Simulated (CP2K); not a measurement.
**PM3 run of CH2AlFO (SMILES O=[CH][AlH][F])**

What is the vertical singlet–triplet gap of CH2AlFO at PM3? Input form: an ASE script.

The calculation is run with CP2K 2026.2.

1 further run of the same task is left out (set aside as unsound or not needed).

### 1 The system as given

CH2AlFO has 6 atoms, charge 0, and is taken as a singlet. SMILES: `O=[CH][AlH][F]`. The shape comes from GFN2-xTB, which is rough for such elements, and wasn't checked as a minimum. This is one conformer, not always the lowest.

Bond lengths: O1–C2 1.225 Å, C2–Al3 2.002 Å, Al3–F4 1.650 Å, C2–H5 1.107 Å, Al3–H6 1.508 Å. Angles: O1–C2–Al3 89.7°, C2–Al3–F4 129.1°, O1–C2–H5 117.8°, Al3–C2–H5 152.4°, C2–Al3–H6 110.1°, F4–Al3–H6 120.8°.

### 2 Energy and forces at PM3

File molecule.xyz:

```xyz
6

O     -0.111930     1.534050     0.033560
C     -0.167090     0.688860    -0.850780
Al     0.123490    -0.746110     0.515220
F      0.237740    -2.378190     0.302150
H     -0.329370     1.036620    -1.888830
H      0.247170    -0.135230     1.888680
```

File cp2k_ase.py:

```python
import numpy as np
from ase.io import read
from ase.calculators.cp2k import CP2K

atoms = read("molecule.xyz")
atoms.set_cell([10.6, 13.9, 13.8])
atoms.center()
cp2k_input = """
&FORCE_EVAL
 METHOD QUICKSTEP
 &DFT
  CHARGE 0
  MULTIPLICITY 1
  &QS
   METHOD PM3
   EPS_DEFAULT 1.0E-10
   &SE
    &COULOMB
     CUTOFF [angstrom] 50
     RC_RANGE [angstrom] 0
    &END COULOMB
    &EXCHANGE
     CUTOFF [angstrom] 50
     RC_RANGE [angstrom] 0
    &END EXCHANGE
   &END SE
  &END QS
  &POISSON
   PERIODIC NONE
   POISSON_SOLVER ANALYTIC
  &END POISSON
  &SCF
   SCF_GUESS ATOMIC
   EPS_SCF 1.0E-06
   MAX_SCF 150
   ADDED_MOS 2
   &DIAGONALIZATION
    ALGORITHM STANDARD
   &END DIAGONALIZATION
   &MIXING
    METHOD DIRECT_P_MIXING
    ALPHA 0.4
   &END MIXING
  &END SCF
  ! extra output
  &PRINT
   &MOMENTS
    PERIODIC F
    REFERENCE COM
    MAX_MOMENT 1
   &END MOMENTS
   &MO ON
    ENERGIES T
    OCCUPATION_NUMBERS T
    NDIGITS 6
    &EACH
     QS_SCF 0
    &END EACH
    ADD_LAST NUMERIC
   &END MO
   &HIRSHFELD OFF
   &END HIRSHFELD
  &END PRINT
 &END DFT
 ! atoms, cell and kinds
 &SUBSYS
 &END SUBSYS
&END FORCE_EVAL
"""
cp2k = CP2K(command="cp2k.psmp -s", label="gas", inp=cp2k_input, basis_set=None, basis_set_file=None, potential_file=None, pseudo_potential=None, xc=None, cutoff=None, max_scf=None, charge=None, uks=False,
            force_eval_method=None, print_level="LOW", poisson_solver=None, stress_tensor=False)
atoms.calc = cp2k
e = atoms.get_potential_energy()
f = atoms.get_forces()
print(f"energy = {e:.6f} eV")
print("forces (eV/angstrom):")
for s, v in zip(atoms.get_chemical_symbols(), f):
    print(f"{s:2s} {v[0]:10.5f} {v[1]:10.5f} {v[2]:10.5f}")
```

Command:

```sh
$ OMP_NUM_THREADS=1 python cp2k_ase.py
```

Standard output:

```text
energy = -933.293903 eV
forces (eV/angstrom):
O    -0.25347    1.53603   -1.12672
C     0.15829   -0.16240    1.13170
Al   -0.07547   -0.64439   -0.92991
F     0.00530   -0.15533   -0.09705
H     0.08729   -0.42834    0.43295
H     0.07806   -0.14558    0.58903
```

gas.out:

```text
CP2K| version string:                                       CP2K version 2026.2
 CP2K| Input file name                                                   gas.inp

 GLOBAL| Basis set file name                                           BASIS_SET
 GLOBAL| Potential file name                                           POTENTIAL
 GLOBAL| Coordinate file name                                      __STD_INPUT__
 GLOBAL| Method name                                                        CP2K
 GLOBAL| Project name                                                        gas
 GLOBAL| Run type                                                   ENERGY_FORCE
 GLOBAL| FFT library                                                       FFTW3
 GLOBAL| Diagonalization library                                       ScaLAPACK
 GLOBAL| Global print level                                                  LOW
 GLOBAL| Total number of message passing processes                             1
 GLOBAL| Number of threads for this process                                    1
 GLOBAL| CPU model name                                                  UNKNOWN

 GENERATE|  Preliminary Number of Bonds generated:                             0
 GENERATE|  Achieved consistency in connectivity generation.

 *** WARNING in qs_kind_types.F:2264 :: Information provided in the input ***
 *** file regarding BASIS for KIND <O> will be ignored!                   ***

 *** WARNING in qs_kind_types.F:2264 :: Information provided in the input ***
 *** file regarding BASIS for KIND <C> will be ignored!                   ***

 *** WARNING in qs_kind_types.F:2264 :: Information provided in the input ***
 *** file regarding BASIS for KIND <Al> will be ignored!                  ***

 *** WARNING in qs_kind_types.F:2264 :: Information provided in the input ***
 *** file regarding BASIS for KIND <F> will be ignored!                   ***

 *** WARNING in qs_kind_types.F:2264 :: Information provided in the input ***
 *** file regarding BASIS for KIND <H> will be ignored!                   ***

                                   2008 - 2015

 SEMIEMPIRICAL|                             Coulomb Integral cutoff/taper values
 SEMIEMPIRICAL| Cutoff [a.u.]                                             94.486
 SEMIEMPIRICAL| Taper  [a.u.]                                             94.486
 SEMIEMPIRICAL| Range  [a.u.]                                              0.000

 SEMIEMPIRICAL|                            Exchange Integral cutoff/taper values
 SEMIEMPIRICAL| Cutoff [a.u.]                                             94.486
 SEMIEMPIRICAL| Taper  [a.u.]                                             94.486
 SEMIEMPIRICAL| Range  [a.u.]                                              0.000

 TOTAL NUMBERS AND MAXIMUM NUMBERS

  Total number of            - Atomic kinds:                                   5
                             - Atoms:                                          6
                             - Shell sets:                                    10
                             - Shells:                                        10
                             - Primitive Cartesian functions:                 60
                             - Cartesian basis functions:                     18
                             - Spherical basis functions:                     18

  Maximum angular momentum of the orbital basis functions:                     1

 SCF PARAMETERS         Density guess:                                    ATOMIC
                        --------------------------------------------------------
                        max_scf:                                             150
                        max_scf_history:                                       0
                        max_diis:                                              4
                        --------------------------------------------------------
                        eps_scf:                                        1.00E-06
                        eps_scf_history:                                0.00E+00
                        eps_diis:                                       1.00E-01
                        eps_eigval:                                     1.00E-05
                        --------------------------------------------------------
                        level_shift [a.u.]:                             0.000000
                        added MOs                                         2    0
                        --------------------------------------------------------
                        Mixing method:                           DIRECT_P_MIXING
                        --------------------------------------------------------
                        No outer SCF

 Extrapolation method: initial_guess

 Number of electrons:                                                         22
 Number of occupied orbitals:                                                 11
 Number of molecular orbitals:                                                13

 Number of orbital functions:                                                 18
 Number of independent orbital functions:                                     18

 SCF WAVEFUNCTION OPTIMIZATION

  Step     Update method      Time    Convergence         Total energy    Change
  ------------------------------------------------------------------------------
     1 P_Mix/Diag. 0.40E+00    0.0     0.75471748       -30.3777723953 -3.04E+01
     2 P_Mix/Diag. 0.40E+00    0.0     0.52095512       -31.6886065063 -1.31E+00
     3 P_Mix/Diag. 0.40E+00    0.0     0.34321979       -32.6141586800 -9.26E-01
     4 P_Mix/Diag. 0.40E+00    0.0     0.22322603       -33.2368663896 -6.23E-01
     5 P_Mix/Diag. 0.40E+00    0.0     0.14526139       -33.6397088611 -4.03E-01
     6 P_Mix/Diag. 0.40E+00    0.0     0.09506925       -33.8935812634 -2.54E-01
     7 DIIS/Diag.  0.77E-02    0.0     0.09594989       -34.0509811890 -1.57E-01
     8 DIIS/Diag.  0.25E-02    0.0     0.01239198       -34.2978022917 -2.47E-01
     9 DIIS/Diag.  0.57E-02    0.0     0.01762108       -34.2974611813  3.41E-04
    10 DIIS/Diag.  0.29E-02    0.0     0.00682171       -34.2978582427 -3.97E-04
    11 DIIS/Diag.  0.42E-03    0.0     0.00127049       -34.2979179418 -5.97E-05
    12 DIIS/Diag.  0.19E-03    0.0     0.00105830       -34.2979204153 -2.47E-06
    13 DIIS/Diag.  0.52E-04    0.0     0.00024358       -34.2979212708 -8.56E-07
    14 DIIS/Diag.  0.22E-04    0.0     0.00016069       -34.2979213096 -3.88E-08
    15 DIIS/Diag.  0.68E-05    0.0     0.00003926       -34.2979213187 -9.07E-09
    16 DIIS/Diag.  0.27E-05    0.0     0.00001082       -34.2979213194 -6.58E-10
    17 DIIS/Diag.  0.14E-05    0.0     0.00000634       -34.2979213195 -1.72E-10
    18 DIIS/Diag.  0.89E-06    0.0     0.00000534       -34.2979213196 -4.76E-11
    19 DIIS/Diag.  0.44E-06    0.0     0.00000148       -34.2979213196 -1.72E-11
    20 DIIS/Diag.  0.31E-06    0.0     0.00000052       -34.2979213196 -2.43E-12

  *** SCF run converged in    20 steps ***

  Core-core repulsion energy [eV]:                            985.27721201815018
  Core Hamiltonian energy [eV]:                             -1560.17166038422579
  Two-electron integral energy [eV]:                         -716.79890828775740
  Electronic energy [eV]:                                   -1918.57111452810432

  Total energy [eV]:                                         -933.29390250995436

  Atomic reference energy [eV]:                               929.87878416331284
  Heat of formation [kcal/mol]:                               -78.75450622402568

 MO| EIGENVALUES AND OCCUPATION NUMBERS
 MO|
 MO|  Index      Eigenvalue [a.u.]        Eigenvalue [eV]             Occupation
 MO|      1              -1.389126             -37.800034               2.000000
 MO|      2              -0.820990             -22.340280               2.000000
 MO|      3              -0.750279             -20.416128               2.000000
 MO|      4              -0.617794             -16.811030               2.000000
 MO|      5              -0.597716             -16.264690               2.000000
 MO|      6              -0.591436             -16.093782               2.000000
 MO|      7              -0.582026             -15.837721               2.000000
 MO|      8              -0.547998             -14.911794               2.000000
 MO|      9              -0.514086             -13.988999               2.000000
 MO|     10              -0.417370             -11.357218               2.000000
 MO|     11              -0.336313              -9.151545               2.000000
 MO|     12              -0.083979              -2.285181               0.000000
 MO|     13               0.006316               0.171872               0.000000
 MO| Sum:                                                              22.000000
 MO| E(Fermi):           -0.336313 a.u.         -9.151545 eV
 MO| Band gap:            0.252334 a.u.          6.866364 eV

 SE_DIPOLE| Dipole type                                             non-periodic
 SE_DIPOLE| Moment [a.u.]           0.03853634       0.29320670       0.43506690
 SE_DIPOLE| Moment [Debye]          0.09794961       0.74525703       1.10582966
 SE_DIPOLE| Derivative [a.u.]       0.00000000       0.00000000       0.00000000

 ENERGY| Total FORCE_EVAL ( QS ) energy [hartree]            -34.297921319613486

 -------------------------------------------------------------------------------
 -                                                                             -
 -                                T I M I N G                                  -
 -                                                                             -
 -------------------------------------------------------------------------------
 SUBROUTINE                       CALLS  ASD         SELF TIME        TOTAL TIME
                                MAXIMUM       AVERAGE  MAXIMUM  AVERAGE  MAXIMUM
 CP2K                                 1  1.0    0.088    0.088    0.150    0.150
 qs_forces                            1  2.0    0.000    0.000    0.044    0.044
 qs_energies                          1  3.0    0.000    0.000    0.041    0.041
 scf_env_do_scf                       1  4.0    0.000    0.000    0.039    0.039
 scf_env_do_scf_inner_loop           20  5.0    0.002    0.002    0.039    0.039
 qs_scf_new_mos                      20  6.0    0.000    0.000    0.027    0.027
 calculate_dm_sparse                 20  7.0    0.000    0.000    0.017    0.017
 cp_dbcsr_plus_fm_fm_t               20  8.0    0.000    0.000    0.017    0.017
 dbcsr_multiply_generic              20  9.0    0.001    0.001    0.013    0.013
 read_input                           1  2.0    0.007    0.007    0.011    0.011
 rebuild_ks_matrix                   21  6.9    0.000    0.000    0.008    0.008
 build_se_fock_matrix                21  7.9    0.000    0.000    0.008    0.008
 qs_ks_update_qs_env                 20  6.0    0.000    0.000    0.008    0.008
 make_m2s                            40 10.0    0.001    0.001    0.006    0.006
 build_fock_matrix_coulomb           21  8.9    0.001    0.001    0.006    0.006
 -------------------------------------------------------------------------------

 -------------------------------------------------------------------------------
```

Wall time 1.5 s (1 thread of Arm Neoverse N1, shared host); peak memory 0.14 GiB.

(Continued in part 2 of 2.)
